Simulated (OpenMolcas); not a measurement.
# A workflow on C6H6O2 (catechol)

Aim: the energy (singlet C6H6O2, HF/ANO-RCC-MB), then a single-point energy (singlet C6H6O2, CASSCF(6,6)/ANO-RCC-VDZP), then a single-point energy (singlet C6H6O2, CASPT2(6,6)/ANO-RCC-VDZP), then the energy (singlet C6H6O2, CASPT2(6,6)/ANO-RCC-VDZP) of C6H6O2. 

The calculation is run with OpenMolcas 26.06.

### Step 1. The system as given

C6H6O2: 14 atoms, total charge 0, spin state singlet. SMILES: `Oc1ccccc1O`. The coordinates come from a GFN2-xTB relaxation. This is one conformer, not always the lowest.

Bond lengths: O1–C2 1.375 Å, C2–C3 1.386 Å, C3–C4 1.383 Å, C4–C5 1.384 Å, C5–C6 1.383 Å, C2–C7 1.399 Å, C6–C7 1.386 Å, C7–O8 1.374 Å, O1–H9 0.965 Å, C3–H10 1.078 Å, C4–H11 1.079 Å, C5–H12 1.079 Å, C6–H13 1.078 Å, O8–H14 0.966 Å. Some angles: O1–C2–C3 119.2°, O1–C2–C7 121.1°, C3–C2–C7 119.7°, C2–C3–C4 120.2°, C3–C4–C5 120.1°, C4–C5–C6 120.1°, C5–C6–C7 120.2°, C2–C7–C6 119.7°, C2–C7–O8 121.2°, C6–C7–O8 119.2°.

### Step 2. The energy at HF/ANO-RCC-MB (DKH2) (run 1)

step1.input reads:

```
>>> EXPORT MOLCAS_PRINT=2

&GATEWAY
  Coord
  14
  bohr
  O      1.76547663    -2.19087288     3.47694489
  C      0.96755867    -0.83582586     1.40947113
  C      2.71508291     0.55259371     0.04009999
  C      1.94946037     1.95409020    -2.02945247
  C     -0.57001699     1.99163905    -2.72855665
  C     -2.32077265     0.57566727    -1.40136420
  C     -1.56425859    -0.87095587     0.64628633
  O     -3.33130370    -2.28766465     1.91765628
  H      0.39104103    -2.37086929     4.66269134
  H      4.66165199     0.52046837     0.64180768
  H      3.32429281     3.03295374    -3.07974336
  H     -1.17796078     3.10623732    -4.32435478
  H     -4.28848778     0.54684895    -1.93043083
  H     -2.52178282    -3.72429114     2.69896354
  Basis
  ANO-RCC-MB
  Group
  NoSym

&SEWARD

&SCF
  PrOrbitals
  1 1
```

The run is started by

```
$ export MOLCAS_MEM=1860
$ pymolcas step1.input > step1.log
```

The log of the run, shortened:

```text
--- Start Module: gateway ---
[...]
--- Stop Module: gateway /rc=_RC_ALL_IS_WELL_ ---
--- Start Module: seward ---
[...]
      Basis functions           46
--- Stop Module: seward /rc=_RC_ALL_IS_WELL_ ---
[...]
--- Start Module: scf ---
[...]
       Convergence after  11 Iterations
[...]
::    Total SCF energy                               -380.1891963271
[...]
      Total spin, S                                     0.0000000000
[...]
      Total electronic charge=   58.000000
      Total            charge=   -0.000000
[...]
      Dipole Moment (debye):
      Origin of the operator (angstrom)=   -0.0506   -0.1448    0.1740
                   X= -1.8244E-02               Y= -4.7242E-02               Z=  7.4628E-02           Total=  9.0189E-02
      Quadrupole Moment (debye*angstrom):
[...]
--- Stop Module: scf /rc=_RC_ALL_IS_WELL_ ---
[...]
```

Run time: 7.5 s. Hardware: 1 thread of Arm Neoverse V2, shared host; peak memory 0.41 GiB.

### Step 3. The energy at CASSCF(6,6)/ANO-RCC-VDZP (DKH2, RICD fitting) (run 2)

step2.input reads:

```
&GATEWAY
  COORD
  14
  bohr
  O      1.76547663    -2.19087288     3.47694489
  C      0.96755867    -0.83582586     1.40947113
  C      2.71508291     0.55259371     0.04009999
  C      1.94946037     1.95409020    -2.02945247
  C     -0.57001699     1.99163905    -2.72855665
  C     -2.32077265     0.57566727    -1.40136420
  C     -1.56425859    -0.87095587     0.64628633
  O     -3.33130370    -2.28766465     1.91765628
  H      0.39104103    -2.37086929     4.66269134
  H      4.66165199     0.52046837     0.64180768
  H      3.32429281     3.03295374    -3.07974336
  H     -1.17796078     3.10623732    -4.32435478
  H     -4.28848778     0.54684895    -1.93043083
  H     -2.52178282    -3.72429114     2.69896354
  BASIS=ANO-RCC-MB
  GROUP=NoSym

&SEWARD

&RASSCF
  FILEORB=$CurrDir/step1.ScfOrb
  SPIN=1
  NACTEL=6 0 0
  INACTIVE=26
  RAS2=6
  ORBLISTING=Nothing
>>> COPY $Project.RunFile RUNFIL1
>>> COPY $Project.RasOrb INPORB

&GATEWAY
  COORD
  14
  bohr
  O      1.76547663    -2.19087288     3.47694489
  C      0.96755867    -0.83582586     1.40947113
  C      2.71508291     0.55259371     0.04009999
  C      1.94946037     1.95409020    -2.02945247
  C     -0.57001699     1.99163905    -2.72855665
  C     -2.32077265     0.57566727    -1.40136420
  C     -1.56425859    -0.87095587     0.64628633
  O     -3.33130370    -2.28766465     1.91765628
  H      0.39104103    -2.37086929     4.66269134
  H      4.66165199     0.52046837     0.64180768
  H      3.32429281     3.03295374    -3.07974336
  H     -1.17796078     3.10623732    -4.32435478
  H     -4.28848778     0.54684895    -1.93043083
  H     -2.52178282    -3.72429114     2.69896354
  BASIS=ANO-RCC-VDZP
  GROUP=NoSym
  RICD

&SEWARD
>>> COPY $Project.RunFile RUNFIL2

&EXPBAS

&RASSCF
  FILEORB=$Project.ExpOrb
  SPIN=1
  NACTEL=6 0 0
  INACTIVE=26
  RAS2=6
  ORBLISTING=Nothing
```

The run is started by

```
$ export MOLCAS_MEM=1860
$ pymolcas step2.input > step2.log
```

The log of the run, shortened:

```text
--- Start Module: gateway ---
[...]
--- Stop Module: gateway /rc=_RC_ALL_IS_WELL_ ---
[...]
      Basis functions           46
[...]
      Number of active orbitals                  6
[...]
      Spin quantum number                      0.0
[...]
      Active orbitals                            6
[...]
      Number of CSFs                           175
[...]
      Number of root(s) required                 1
[...]
      Convergence after 18 iterations
[...]
      printout of CI-coefficients larger than  0.05 for root  1
      energy=    -380.275666
      conf/sym  111111     Coeff  Weight
             1  222000  -0.92998 0.86486
            12  220ud0   0.05039 0.00254
            13  220020   0.15197 0.02310
            17  2ud200  -0.05121 0.00262
            18  2udud0  -0.11139 0.01241
            19  2ud020   0.05112 0.00261
[...]
      Natural orbitals and occupation numbers for root  1
      sym 1:   1.954349   1.883321   1.881521   0.117963   0.118046   0.044800
      ************************************************************************************************************************
      *                                                    Final results                                                     *
[...]
::    RASSCF root number  1 Total energy:   -380.27566648
[...]
      Basis functions          142
[...]
--- Start Module: expbas ---
[...]
--- Stop Module: expbas /rc=_RC_ALL_IS_WELL_ ---
--- Start Module: rasscf ---
[...]
      Convergence after 11 iterations
[...]
      Natural orbitals and occupation numbers for root  1
      sym 1:   1.962254   1.904515   1.903012   0.097852   0.097007   0.035360
      ************************************************************************************************************************
      *                                                    Final results                                                     *
[...]
::    RASSCF root number  1 Total energy:   -380.80775459
[...]
      Total electronic charge=   58.000000
      Total            charge=   -0.000000
[...]
      Dipole Moment (debye):
      Origin of the operator (angstrom)=   -0.0506   -0.1448    0.1740
                   X= -1.0735E-02               Y= -2.9407E-02               Z=  5.0644E-02           Total=  5.9539E-02
      Quadrupole Moment (debye*angstrom):
[...]
--- Stop Module: rasscf /rc=_RC_ALL_IS_WELL_ ---
[...]
```

Run time: 26 s. Hardware: 1 thread of Arm Neoverse V2, shared host; peak memory 0.41 GiB.

Run 3 isn't shown in full; the table further down has it.

### Step 4. The distorted shape: a single-point energy at CASPT2(6,6)/ANO-RCC-VDZP (DKH2, RICD fitting, ipea shift 0.25 Eh, pt2 variant SS) (run 4)

step4.inp reads:

```
* C6H6O2 CASPT2

&GATEWAY
  COORD
  14
  angstrom
  O        1.006967      -1.149837       1.777186
  C        0.584727      -0.432777       0.683126
  C        1.509477       0.301943      -0.041514
  C        1.104327       1.043583      -1.136674
  C       -0.228923       1.063453      -1.506624
  C       -1.155383       0.314153      -0.804304
  C       -0.755053      -0.451367       0.279266
  O       -1.690133      -1.201057       0.952046
  H        0.206930      -1.254610       2.467390
  H        2.539557       0.284943       0.276896
  H        1.831857       1.614493      -1.692464
  H       -0.550633       1.653273      -2.351084
  H       -2.196653       0.298903      -1.084274
  H       -1.261753      -1.961287       1.365496
  BASIS=ANO-RCC-VDZP
  GROUP=NoSym
  RICD

&SEWARD

&RASSCF
  FILEORB=$CurrDir/step2.RasOrb
  SPIN=1
  NACTEL=6 0 0
  INACTIVE=26
  RAS2=6
  ORBLISTING=Nothing

&CASPT2
  IMAGINARY=0.2
```

The run is started by

```
$ export MOLCAS_MEM=1860
$ pymolcas step4.inp > step4.log
```

The log of the run, shortened:

```text
--- Start Module: gateway ---
[...]
--- Stop Module: gateway /rc=_RC_ALL_IS_WELL_ ---
[...]
      Basis functions          142
[...]
--- Start Module: rasscf ---
[...]
      Number of active orbitals                  6
[...]
      Spin quantum number                      0.0
[...]
      Active orbitals                            6
[...]
      Number of CSFs                           175
[...]
      Number of root(s) required                 1
[...]
      Convergence after  9 iterations
[...]
      printout of CI-coefficients larger than  0.05 for root  1
      energy=    -380.796354
      conf/sym  111111     Coeff  Weight
             1  222000  -0.94273 0.88875
            13  220020   0.14394 0.02072
            18  2udud0  -0.10703 0.01146
            27  u2d0ud   0.10601 0.01124
            29  202200   0.14326 0.02052
            38  ud2u0d  -0.10595 0.01123
[...]
      Natural orbitals and occupation numbers for root  1
      sym 1:   1.962284   1.904617   1.903063   0.097777   0.096926   0.035332
      ************************************************************************************************************************
      *                                                    Final results                                                     *
[...]
::    RASSCF root number  1 Total energy:   -380.79635431
[...]
      Total electronic charge=   58.000000
      Total            charge=   -0.000000
[...]
      Dipole Moment (debye):
      Origin of the operator (angstrom)=    0.0214   -0.1354    0.1118
                   X= -9.1332E-02               Y= -4.9811E-02               Z=  1.4993E-01           Total=  1.8249E-01
      Quadrupole Moment (debye*angstrom):
[...]
--- Stop Module: rasscf /rc=_RC_ALL_IS_WELL_ ---
[...]
--- Start Module: caspt2 ---
[...]
      E2 (Variational):          -1.1144682025
      Total energy:            -381.9108225099
[...]
      Reference weight:           0.73819
[...]
::    CASPT2 Root  1     Total energy:   -381.91082251
[...]
--- Stop Module: caspt2 /rc=_RC_ALL_IS_WELL_ ---
[...]
```

Run time: 23 s. Hardware: 1 thread of Arm Neoverse V2, shared host; peak memory 0.18 GiB.

### Step 5. All runs side by side

```tsv
run	level	integral approximation	active rule	partner	energy (Eh)	dipole moment (D) of the reference	wall time
1	HF/ANO-RCC-MB (DKH2)	none	–	base	-380.189196	0.09	7.5 s
2	CASSCF(6,6)/ANO-RCC-VDZP (DKH2, RICD fitting)	RICD	frontier window	base	-380.807755	0.06	26 s
3	CASPT2(6,6)/ANO-RCC-VDZP (DKH2, RICD fitting, ipea shift 0.25 Eh, pt2 variant SS)	RICD	frontier window	base	-381.917007	0.06	20 s
4	CASPT2(6,6)/ANO-RCC-VDZP (DKH2, RICD fitting, ipea shift 0.25 Eh, pt2 variant SS)	RICD	frontier window	O1–H9 1.06 Å	-381.910823	0.18	23 s
```

### Step 6. Outcome

```
                                                         quantity          value
                                    distorted shape: total energy  -381.91082 Eh
                  distorted shape: dipole moment (CASSCF density)         0.18 D
energy change with the O1–H9 bond stretched from 0.965 to 1.062 Å       0.168 eV
```

What this shows: With the O1–H9 bond stretched from 0.965 to 1.062 Å the energy rises by 0.17 eV (3.9 kcal/mol). The first shape isn't relaxed at this level, so the change isn't measured from a minimum. In run 1 the basis is minimal, so the values are rough. All runs together took 77 s, the longest 26 s.
